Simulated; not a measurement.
# Sn3C: one candidate of a structure search, part 3 of 3

Where does this trial cell of Sn3C go when cell and atoms are let free?

DFT PBE, scalar-relativistic, plane waves, PAW. The steps go on from the part before.

### 5 Relaxation on the finer mesh

The end of the coarse run is made exact in the group found at a tolerance of 0.06 Å and reduced to its primitive cell.

The input, input.yaml:

```yaml
crystal:
  lattice:
    - [6.0628182155, 0.0, 0.0]
    - [-3.0314091078, 5.2505545932, 0.0]
    - [0.0, 0.0, 2.9949376592]
  atoms:
    - { symbol: Sn, position: [0.5, 0.0, 0.0] }
    - { symbol: Sn, position: [0.0, 0.5, 0.0] }
    - { symbol: Sn, position: [0.5, 0.5, 0.0] }
    - { symbol: C, position: [0.0, 0.0, 0.5] }
basis:
  ecutwfc: 420
kpoints:
  mp_grid: { grid: [12, 12, 16] }
hamiltonian:
  xc: pbe
scf:
  occupations: { method: gaussian, width: 0.1 }
output:
  forces: true
  stress: true
  eigenvalues: true
  write_density: true
  write_potential: true
  elf: true
  volumetric_format: npy
relax:
  adjacent_minimum: "off"
  f_tol: 0.01
  max_steps: 80
  cell: { stress_tol: 0.05 }
```

Run with:

```bash
$ dft run input.yaml --threads 1 --pin off --max-ram 2560MiB --backend cpu --events-out ev --progress --plain --runs-dir out
```

What it wrote:

```text
Warning: RAYON_NUM_THREADS=1 ignored (pool sized by the plan → 1); use --threads N
Engine: dft, x86_64-unknown-linux-gnu
Pseudopotentials: kind: paw
Pseudopotential: Sn, paw, valence charge 14, recommended cutoff 420 eV (normal), Sn.paw
Pseudopotential: C, paw, valence charge 4, recommended cutoff 420 eV (normal), C.paw
Functional definition: PBE
  parameter kappa = 0.804
  parameter beta = 0.06672455060314922
  exchange = pbe_x(kappa = kappa, mu = beta*pi^2/3)
  correlation = pbe_c(beta = beta)
Crystal: 4 atoms, lattice volume = 95.338 Å³
Basis set: ecut = 420 eV, 1865 PW (Γ), exchange–correlation on 90×90×48 points (8 copies of the dense FFT grid, shifted against one another)
Bands: 28, of which v1, the nominal top of the filled ones, is band 23 counted from 1 (22 counted from 0)
Symmetry: 24 space group operations
Space group: P6/mmm (ITA 191), of the structure as read, at distance tolerance 4.6e-5 Å
k-points: 171 of 2304
Non-local potential: Sn, projectors of the file, l = 0: 2, l = 1: 2, l = 2: 2, l = 3: 2
Non-local potential: C, projectors of the file, l = 0: 2, l = 1: 2, l = 2: 1
PAW form: soft (Blöchl's): semilocal exchange-correlation on the pseudo side does not see the compensation charge
PAW one-centre angular grid: Sn, 590 points (default); XC on 64 Gauss nodes
PAW one-centre angular grid: C, 110 points (default); XC on 64 Gauss nodes
Initial density: superposition of atomic densities (neutral atoms: chi_scale 0, normalization atom), corrected by the library's trained network
Initial wavefunctions: pseudopotential atomic-orbital guess
Functional: x = pbe(κ = 0.804, μ = 0.2195149727645171), c = pbe(β = 0.06672455060314922)
SCF iter   1: F=—  HF=-18317.276819 eV  |F-HF|=—  |Δ(HF+E_count)|=         —  Δρ=4.11e-3  dr2=3.54e-2  ethr=1.77e-3  ⟨swp⟩=7.9  Hψ=50293  notcnv=0  defer=139
automatic band count: the SCF goes on with 33 bands, as 28 were too few: the levels above may hold too much charge
preconditioner: auto → Kerker (q_TF=auto, 2.416 Å⁻¹)  [metal: Δε(μ)=0.019 eV  Ē_g=20.069 eV  σ=0.100 eV  W_gap=0.11  n_scr=32 (ndim 8)  ℏωp=25.8 eV  f_vac=0.000  D(μ)=2.23/eV (n_scr^D=6)]
SCF iter   2: F=—  HF=-18317.272165 eV  |F-HF|=—  |Δ(HF+E_count)|=   4.65e-3  Δρ=2.41e-3  dr2=1.18e-2  ethr=7.70e-5  ⟨swp⟩=1.1  Hψ=7020  notcnv=0  defer=167
SCF iter   3: F=—  HF=-18317.270941 eV  |F-HF|=—  |Δ(HF+E_count)|=   1.22e-3  Δρ=6.07e-4  dr2=2.81e-4  ethr=2.57e-5  ⟨swp⟩=2.2  Hψ=5939  notcnv=0  defer=167
SCF iter   4: F=—  HF=-18317.270808 eV  |F-HF|=—  |Δ(HF+E_count)|=   1.33e-4  Δρ=2.79e-4  dr2=9.02e-5  ethr=6.12e-7  ⟨swp⟩=2.1  Hψ=8213  notcnv=0  defer=167
SCF iter   5: F=—  HF=-18317.270798 eV  |F-HF|=—  |Δ(HF+E_count)|=   1.05e-5  Δρ=1.25e-4  dr2=1.18e-5  ethr=1.96e-7  ⟨swp⟩=2.0  Hψ=9018  notcnv=0  defer=167
SCF iter   6: F=—  HF=-18317.270792 eV  |F-HF|=—  |Δ(HF+E_count)|=   5.65e-6  Δρ=3.43e-5  dr2=9.56e-7  ethr=2.57e-8  ⟨swp⟩=2.0  Hψ=8638  notcnv=0  defer=167
SCF iter   7: F=-18317.270792 eV  HF=-18317.270792 eV  |F-HF|=8.78e-9  |Δ(HF+E_count)|=   4.09e-7  Δρ=3.93e-6  dr2=1.75e-8  ethr=2.17e-10  ⟨swp⟩=12.7  Hψ=42199  notcnv=0
SCF 1 converged in 7 iterations: F = -18317.270792 eV  dr2 = 1.75e-8
relax step   1: F+E_penalty+E_count = -18317.27079193 eV  Δ(F+E_penalty+E_count) = +0.000e0 eV  max|allowed force component| = 4.319e-29 eV/Å  Δτ_max = 0.0000 Å  P = +0.174 GPa  Ω = 95.338 Å³  (7 SCF iters, dr2 threshold 1.00e-7 eV, accepted)
Crystal: 4 atoms, lattice volume = 95.872 Å³
Basis set: ecut = 420 eV, 1889 PW (Γ), exchange–correlation on 90×90×48 points (8 copies of the dense FFT grid, shifted against one another)
Bands: 33, of which v1, the nominal top of the filled ones, is band 23 counted from 1 (22 counted from 0)
Initial density: handed on by an earlier stage of this run
Initial wavefunctions: those handed on with the density
iter 1 solved again at ethr=1.46e-7 eV; its pass at ethr=3.10e-3 eV (dr2=6.70e-5 eV) is discarded
SCF iter   1: F=—  HF=-18317.270626 eV  |F-HF|=—  |Δ(HF+E_count)|=         —  Δρ=1.14e-4  dr2=1.59e-5  ethr=1.46e-7  ⟨swp⟩=3.0  Hψ=29281  notcnv=0
preconditioner: auto → Kerker (q_TF=auto, 2.414 Å⁻¹)  [metal: Δε(μ)=0.025 eV  Ē_g=20.044 eV  σ=0.100 eV  W_gap=0.14  n_scr=32 (ndim 8)  ℏωp=25.7 eV  f_vac=0.000  D(μ)=2.27/eV (n_scr^D=12)]
SCF iter   2: F=—  HF=-18317.270625 eV  |F-HF|=—  |Δ(HF+E_count)|=   3.25e-7  Δρ=7.38e-5  dr2=7.21e-6  ethr=3.45e-8  ⟨swp⟩=1.0  Hψ=5647  notcnv=0
SCF iter   3: F=—  HF=-18317.270625 eV  |F-HF|=—  |Δ(HF+E_count)|=   3.39e-7  Δρ=1.12e-5  dr2=1.76e-7  ethr=1.57e-8  ⟨swp⟩=1.8  Hψ=6132  notcnv=0
iter 4 did not close the SCF: its close was put off for the readings that it lacked (scf_convergence_deferred on its scf_iter line)
SCF iter   4: F=-18317.270625 eV  HF=-18317.270625 eV  |F-HF|=1.06e-8  |Δ(HF+E_count)|=   3.18e-8  Δρ=5.39e-6  dr2=3.91e-8  ethr=3.82e-10  ⟨swp⟩=3.0  Hψ=9837  notcnv=0
iter 5 did not close the SCF: its close was put off for the readings that it lacked (scf_convergence_deferred on its scf_iter line)
SCF iter   5: F=-18317.270625 eV  HF=-18317.270625 eV  |F-HF|=2.33e-10  |Δ(HF+E_count)|=   3.42e-9  Δρ=1.06e-6  dr2=1.34e-9  ethr=8.51e-11  ⟨swp⟩=2.0  Hψ=6943  notcnv=0
SCF iter   6: F=-18317.270625 eV  HF=-18317.270625 eV  |F-HF|=7.28e-12  |Δ(HF+E_count)|=  4.18e-10  Δρ=2.46e-7  dr2=9.76e-11  ethr=2.91e-12  ⟨swp⟩=4.9  Hψ=26181  notcnv=0
SCF 2 converged in 6 iterations: F = -18317.270625 eV  dr2 = 9.76e-11
relax step   2: F+E_penalty+E_count = -18317.27062481 eV  Δ(F+E_penalty+E_count) = +1.671e-4 eV  max|allowed force component| = 1.265e-29 eV/Å  Δτ_max = 0.0000 Å  P = -0.124 GPa  Ω = 95.872 Å³  energy of the carried Pulay correction = -2.520e-4 eV  (6 SCF iters, dr2 threshold 9.11e-8 eV, accepted)
Crystal: 4 atoms, lattice volume = 95.650 Å³
iter 1 solved again at ethr=2.65e-8 eV; its pass at ethr=3.10e-3 eV (dr2=1.22e-5 eV) is discarded
SCF iter   1: F=—  HF=-18317.270817 eV  |F-HF|=—  |Δ(HF+E_count)|=         —  Δρ=4.75e-5  dr2=2.78e-6  ethr=2.65e-8  ⟨swp⟩=3.0  Hψ=28131  notcnv=0
preconditioner: auto → Kerker (q_TF=auto, 2.415 Å⁻¹)  [metal: Δε(μ)=0.022 eV  Ē_g=20.053 eV  σ=0.100 eV  W_gap=0.12  n_scr=32 (ndim 8)  ℏωp=25.8 eV  f_vac=0.000  D(μ)=2.27/eV (n_scr^D=12)]
SCF iter   2: F=—  HF=-18317.270817 eV  |F-HF|=—  |Δ(HF+E_count)|=   1.14e-7  Δρ=3.07e-5  dr2=1.25e-6  ethr=6.04e-9  ⟨swp⟩=1.0  Hψ=5648  notcnv=0
iter 3 did not close the SCF: its close was put off for the readings that it lacked (scf_convergence_deferred on its scf_iter line)
SCF iter   3: F=-18317.270817 eV  HF=-18317.270817 eV  |F-HF|=1.05e-8  |Δ(HF+E_count)|=   5.02e-8  Δρ=4.58e-6  dr2=2.97e-8  ethr=2.72e-9  ⟨swp⟩=1.9  Hψ=6094  notcnv=0
iter 4 did not close the SCF: its close was put off for the readings that it lacked (scf_convergence_deferred on its scf_iter line)
SCF iter   4: F=-18317.270817 eV  HF=-18317.270817 eV  |F-HF|=1.80e-9  |Δ(HF+E_count)|=   5.70e-9  Δρ=2.23e-6  dr2=6.66e-9  ethr=6.45e-11  ⟨swp⟩=3.0  Hψ=9879  notcnv=0
iter 5 did not close the SCF: its close was put off for the readings that it lacked (scf_convergence_deferred on its scf_iter line)
SCF iter   5: F=-18317.270817 eV  HF=-18317.270817 eV  |F-HF|=2.91e-11  |Δ(HF+E_count)|=  6.00e-10  Δρ=4.17e-7  dr2=2.18e-10  ethr=1.45e-11  ⟨swp⟩=2.0  Hψ=6944  notcnv=0
SCF iter   6: F=-18317.270817 eV  HF=-18317.270817 eV  |F-HF|=0.00e0  |Δ(HF+E_count)|=  7.28e-11  Δρ=1.09e-7  dr2=1.69e-11  ethr=1.00e-12  ⟨swp⟩=5.0  Hψ=22576  notcnv=0
SCF 3 converged in 6 iterations: F = -18317.270817 eV  dr2 = 1.69e-11
relax step   3: F+E_penalty+E_count = -18317.27081674 eV  Δ(F+E_penalty+E_count) = -1.919e-4 eV  max|allowed force component| = 2.117e-29 eV/Å  Δτ_max = 0.0000 Å  P = -0.001 GPa  Ω = 95.650 Å³  energy of the carried Pulay correction = -1.474e-4 eV  (6 SCF iters, accepted)
Initial wavefunctions: pseudopotential atomic-orbital guess (no wavefunctions were taken with the density)
iter 1 solved again at ethr=4.01e-7 eV; its pass at ethr=3.10e-3 eV (dr2=1.85e-4 eV) is discarded
SCF iter   1: F=—  HF=-18317.270968 eV  |F-HF|=—  |Δ(HF+E_count)|=         —  Δρ=6.10e-6  dr2=1.80e-8  ethr=4.01e-7  ⟨swp⟩=3.0  Hψ=41570  notcnv=0
eigensolver tolerance schedule: the retry pair's looser diagonalisation over-reported the residual by 10247.97 of it (diagonalisation noise at an unbounded share of the residual, at the tolerance the schedule requests for it); recorded, not acted on — ethr = c·dr2/N_el stays at c = 1.0e-1
SCF iter   2: F=—  HF=-18317.270968 eV  |F-HF|=—  |Δ(HF+E_count)|=   4.90e-7  Δρ=3.03e-6  dr2=2.75e-9  ethr=3.91e-11  ⟨swp⟩=3.1  Hψ=10790  notcnv=0
SCF iter   3: F=—  HF=-18317.270968 eV  |F-HF|=—  |Δ(HF+E_count)|=   5.20e-9  Δρ=8.31e-7  dr2=1.10e-10  ethr=5.97e-12  ⟨swp⟩=2.0  Hψ=7012  notcnv=0
iter 4 did not close the SCF: its close was put off for the readings that it lacked (scf_convergence_deferred on its scf_iter line)
SCF iter   4: F=-18317.270968 eV  HF=-18317.270968 eV  |F-HF|=7.28e-12  |Δ(HF+E_count)|=  5.02e-10  Δρ=1.50e-7  dr2=2.74e-11  ethr=1.00e-12  ⟨swp⟩=2.0  Hψ=6965  notcnv=0
iter 5 did not close the SCF: its close was put off for the readings that it lacked (scf_convergence_deferred on its scf_iter line)
SCF iter   5: F=-18317.270968 eV  HF=-18317.270968 eV  |F-HF|=3.64e-12  |Δ(HF+E_count)|=  1.09e-11  Δρ=2.58e-8  dr2=8.50e-13  ethr=1.00e-12  ⟨swp⟩=1.0  Hψ=5643  notcnv=0
iter 6 did not close the SCF: its close was put off for the readings that it lacked (scf_convergence_deferred on its scf_iter line)
SCF iter   6: F=-18317.270968 eV  HF=-18317.270968 eV  |F-HF|=3.64e-12  |Δ(HF+E_count)|=    0.00e0  Δρ=5.60e-9  dr2=5.74e-14  ethr=1.00e-12  ⟨swp⟩=1.0  Hψ=5643  notcnv=0
iter 7 did not close the SCF: its close was put off for the readings that it lacked (scf_convergence_deferred on its scf_iter line)
SCF iter   7: F=-18317.270968 eV  HF=-18317.270968 eV  |F-HF|=7.28e-12  |Δ(HF+E_count)|=  3.64e-12  Δρ=1.82e-9  dr2=5.17e-15  ethr=1.00e-12  ⟨swp⟩=1.0  Hψ=5643  notcnv=0
SCF iter   8: F=-18317.270968 eV  HF=-18317.270968 eV  |F-HF|=3.64e-12  |Δ(HF+E_count)|=  3.64e-12  Δρ=2.76e-10  dr2=6.19e-17  ethr=1.00e-12  ⟨swp⟩=2.4  Hψ=14390  notcnv=0
SCF 4 converged in 8 iterations: F = -18317.270968 eV  dr2 = 6.19e-17
relax step   4: F+E_penalty+E_count = -18317.27096785 eV  Δ(F+E_penalty+E_count) = -1.511e-4 eV  max|allowed force component| = 4.819e-29 eV/Å  Δτ_max = 0.0000 Å  P = +0.000 GPa  Ω = 95.650 Å³  stress off target by 1.02e-3 GPa  SCF on the basis re-selected at this cell (its energy is not comparable with the rows above)  (8 SCF iters)
basis re-selected at this cell: Δ(F+E_penalty+E_count) = -1.511e-4 eV, ΔP = +0.001 GPa vs the last step (what re-selecting the basis moved, of the pressure what is left beyond the Pulay correction that the steps carried, after the strain that the cell walked since its last selection, with what the two solves' SCF thresholds leave and, on support functions, any second-order correction that the steps lacked; it is no measure of the basis error at this ecutwfc). This SCF's stress stands 1.02e-3 GPa from its target on what of the cell is left free (relax.cell.stress_tol is 5.00e-2 GPa) and its largest allowed force component is 4.82e-29 eV/Å (relax.f_tol is 1.00e-2 eV/Å): within both
SCF converged after 8 iterations
Free energy (F): -18317.270968 eV
Harris-Foulkes:  -18317.270968 eV  (|F-HF|=3.64e-12)
Internal energy: -18317.259614 eV  (E = F + TS)
E sigma→0 (E₀):  -18317.265291 eV
Entropy (-TS):   -0.011354 eV (-2.838 meV/atom)
Fermi energy:    9.499388 eV
--- Per-component energies (eV) ---
  E_band       = -286.012966
  E_kinetic    = 631.314545
  E_local      = -2937.127046  (includes V_loc(G=0)·N_el)
  E_nonlocal   = -68.847431
  E_hartree    = 1748.118248
  E_xc         = -1191.708687
  E_vxc        = -341.941231  (∫ρ·V_xc dr)
  E_paw        = -12503.545686  (= ΣΔE_a)
  E_vpaw       = -1065.648300  (= ΣTr[D̂ρ^β])
  E_aug_tail   = -0.000001  (compensation charges beyond the density's cutoff)
  E_ewald      = -3995.463557
  E_smearing   = -0.011354  (= −TS)
  E_closure    = 0.000000  (closes the sum)
  Σ components = -18317.270968   (vs F -18317.270968, Δ=0.00e0)
--- Forces (eV/Å), atoms counted from 1 ---
  atom   1  Sn    -0.00000000     0.00000000     0.00000000
  atom   2  Sn     0.00000000     0.00000000     0.00000000
  atom   3  Sn     0.00000000     0.00000000     0.00000000
  atom   4  C     -0.00000000     0.00000000     0.00000000
  max |Σ_I F_I| component: 7.65e-29 eV/Å
--- Stress (GPa, compression-positive) ---
        0.001016       0.000000       0.000000
        0.000000       0.001016       0.000000
        0.000000       0.000000      -0.000988
  P = ⅓ Tr σ = 0.0003 GPa (0.003 kbar)
--- Band table (eV; the first three rows and the last of 171) ---
  k-point 0: bands = ["-12.4215", "-12.3316", "-12.3316", "-12.2132", "-12.1552", "-12.1552", "-12.0684", "-12.0095", "-12.0095", "-11.9676", "-11.9676", "-11.9389", "-11.9227", "-11.9227", "-11.8569", "-1.9343", "1.1288", "2.8923", "2.8923", "4.2450", "5.6170", "5.6170", "11.2635", "11.2635", "11.3450", "14.7575", "15.5203", "15.9344", "16.5383", "16.5383", "18.5703", "18.6694", "18.6694"]
  k-point 1: bands = ["-12.4110", "-12.3244", "-12.3244", "-12.2086", "-12.1467", "-12.1467", "-12.0755", "-12.0155", "-12.0155", "-11.9664", "-11.9664", "-11.9437", "-11.9274", "-11.9274", "-11.8565", "-1.8709", "1.1619", "2.9561", "2.9561", "4.3106", "5.6824", "5.6824", "11.1378", "11.2700", "11.2700", "14.6326", "14.8327", "16.0288", "16.5904", "16.5904", "18.1781", "18.1781", "18.8734"]
  k-point 2: bands = ["-12.3833", "-12.3068", "-12.3068", "-12.1932", "-12.1201", "-12.1201", "-12.0954", "-12.0327", "-12.0327", "-11.9623", "-11.9623", "-11.9576", "-11.9407", "-11.9407", "-11.8556", "-1.6809", "1.2584", "3.1485", "3.1485", "4.5040", "5.8768", "5.8768", "10.5633", "11.2786", "11.2786", "13.1081", "15.0546", "16.2582", "16.6456", "16.6456", "16.7397", "16.7397", "18.7024"]
  k-point 170: bands = ["-12.2033", "-12.1693", "-12.1693", "-12.1415", "-12.1304", "-12.1304", "-12.0938", "-12.0938", "-12.0697", "-12.0344", "-12.0344", "-11.9821", "-11.8839", "-11.8839", "-11.8193", "1.4425", "3.0821", "3.0821", "5.1635", "5.7230", "5.7230", "8.1468", "8.3596", "10.0480", "10.0480", "10.3496", "10.3496", "13.0681", "15.1256", "15.1256", "15.3228", "15.3228", "15.3708"]
--- Relaxed structure (3 steps of the walk, 3 accepted, 1 SCFs on fresh bases) ---
  F+E_penalty+E_count = -18317.27096785 eV   max|allowed force component| = 4.819e-29 eV/Å   (the final SCF, on the basis selected at the relaxed cell)
  cell:  # Å, volume = 95.6502 Å³
    - [6.07023294695802, 2.8902621335330683e-11, 0.0]
    - [-3.0351164735040403, 5.256975938940471, 0.0]
    - [0.0, 0.0, 2.9973981899053515]
  atoms:
    - { symbol: Sn, position: [0.5, 0.0, 0.0] }
    - { symbol: Sn, position: [0.0, 0.5, 0.0] }
    - { symbol: Sn, position: [0.5, 0.5000000000000001, 0.0] }
    - { symbol: C, position: [6.47990649096116e-36, 7.644756959231887e-36, 0.5] }
```

It took 2.7 min on 1 thread of AMD EPYC 7R43 (Zen 3), shared host; peak memory 0.74 GiB.

Step by step:

| step | energy from step 1 (eV/cell) | largest force component (eV/Å) | pressure (GPa) | volume (Å³) |
| --- | --- | --- | --- | --- |
| 1 | 0.0000 | 0.0000 | 0.17 | 95.34 |
| 2 | 0.0002 | 0.0000 | -0.12 | 95.87 |
| 3 | 0.0000 | 0.0000 | 0.00 | 95.65 |
| 4 | -0.0002 | 0.0000 | 0.00 | 95.65 |

Step 1 is the start. Step 4 repeats the geometry before it on a plane-wave basis chosen anew for that cell, so its energy need not be comparable with the rows above.

|  | before | after | change |
| --- | --- | --- | --- |
| a (Å) | 6.063 | 6.070 | +0.1 % |
| b (Å) | 6.063 | 6.070 | +0.1 % |
| c (Å) | 2.995 | 2.997 | +0.1 % |
| volume (Å³/atom) | 23.83 | 23.91 | +0.3 % |
| shortest distance (Å) | 2.995 | 2.997 | +0.1 % |
| space group (0.01 Å) | P6/mmm | P6/mmm | same |

Forces and stress were held to the start's 24 operations: a distortion of lower symmetry was not tested.

Density in a lattice plane of the grid's cell (edges 6.07 and 3.00 Å, at 0.000 of the third edge), which holds Sn and C.

Values in e/Å³, 6 rows by 12 columns:
```
 0.27  0.18  0.09  0.10  0.32  2.03  5.34  2.03  0.32  0.10  0.09  0.18
 1.16  0.69  0.19  0.09  0.15  0.35  0.54  0.35  0.15  0.09  0.19  0.69
 1.36  1.17  0.27  0.09  0.11  0.20  0.26  0.20  0.11  0.09  0.27  1.17
 1.16  0.69  0.19  0.09  0.15  0.35  0.54  0.35  0.15  0.09  0.19  0.69
 0.27  0.18  0.09  0.10  0.32  2.03  5.34  2.03  0.32  0.10  0.09  0.18
 0.09  0.08  0.06  0.11  0.51  5.20 15.81  5.20  0.51  0.11  0.06  0.08
```
Columns run along the first of these edges and rows up along the second, over one cell in 12 and 6 even steps from the bottom left corner. Atoms in the plane (fractional): Sn at (0.50, 0.00), C at (0.00, 0.50).

ELF in the same plane.

Ten even steps from '0' (0.00) to '9' (0.85):
```
443211233310001333211234
887521233332123333212578
999852123333333332125899
579973123444444432137997
159984213455555431248995
579973123444444432137997
999852123333333332125899
887521233332123333212578
443211233310001333211234
111111233300000333211111
```
Columns run along the first of these edges and rows up along the second, over one cell in 24 and 10 even steps from the bottom left corner. Atoms in the plane (fractional): Sn at (0.50, 0.00), C at (0.00, 0.50).

Both are smooth fields of the valence electrons: close to the nuclei they are not physical.

Outside the cores ELF peaks at 0.86 in the shell around C, 0.7 Å from C; 0.50 on the Sn–Sn line, 1.4 Å from Sn.

### 6 A further run, with the input changed

The input, input.yaml:

```yaml
crystal:
  lattice:
    - [6.070232947, 0.0, 0.0]
    - [-3.0351164735, 5.2569759389, 0.0]
    - [0.0, 0.0, 2.9973981899]
  atoms:
    - { symbol: Sn, position: [0.5, 0.0, 0.0] }
    - { symbol: Sn, position: [0.0, 0.5, 0.0] }
    - { symbol: Sn, position: [0.5, 0.5, 0.0] }
    - { symbol: C, position: [0.0, 0.0, 0.5] }
basis:
  ecutwfc: 420
kpoints:
  mp_grid: { grid: [12, 12, 16] }
hamiltonian:
  xc: pbe
scf:
  occupations: { method: gaussian, width: 0.1 }
  max_iter: 80
output:
  forces: true
  eigenvalues: true
  stress: true
accuracy: 2.5
```

Run with:

```bash
$ dft run input.yaml --threads 1 --pin off --max-ram 2560MiB --backend cpu --events-out ev --progress --plain --runs-dir out
```

What it wrote:

```text
Error: YAML parse error: error: line 24 column 1: unknown variant `2.5`, expected one of low, medium, high
  --> <input>:24:1
   |
22 |   eigenvalues: true
23 |   stress: true
24 | accuracy: 2.5
   | ^ unknown variant `2.5`, expected one of low, medium, high
```

Wall time 0.06 s (1 thread of AMD EPYC 7R43 (Zen 3), shared host); peak memory 0.026 GiB.

### 7 What went wrong

The program refused the input before any cycle. It says: «line 24 column 1: unknown variant `2.5`, expected one of low, medium, high»

In the input, accuracy is 2.5. The parser can't turn the typed value into what the key holds.

Fix: delete accuracy (the default then holds).

### 8 Summary of results

This closing draws on all 3 parts. Changes of volume or cell count from the first structure of part 1.

| quantity | value |
| --- | --- |
| symmetry at the end (tolerance 0.05 Å) | space group P6/mmm (No. 191) |
| conventional cell | a = 6.070 Å, b = 6.070 Å, c = 2.997 Å, α = 90.00°, β = 90.00°, γ = 120.00° |
| volume | 23.91 Å³/atom |
| energy over the elements, grey Sn | +1.58 eV/atom |
| gap on the mesh | none (metal) |

What this shows: The space group P6/mmm (No. 191) is kept, and the volume per atom shrinks by 15.3 % from the first guess. With a positive formation energy it can't be a ground state. No finished test with a distortion of lower symmetry is shown, so the end may be a saddle point.
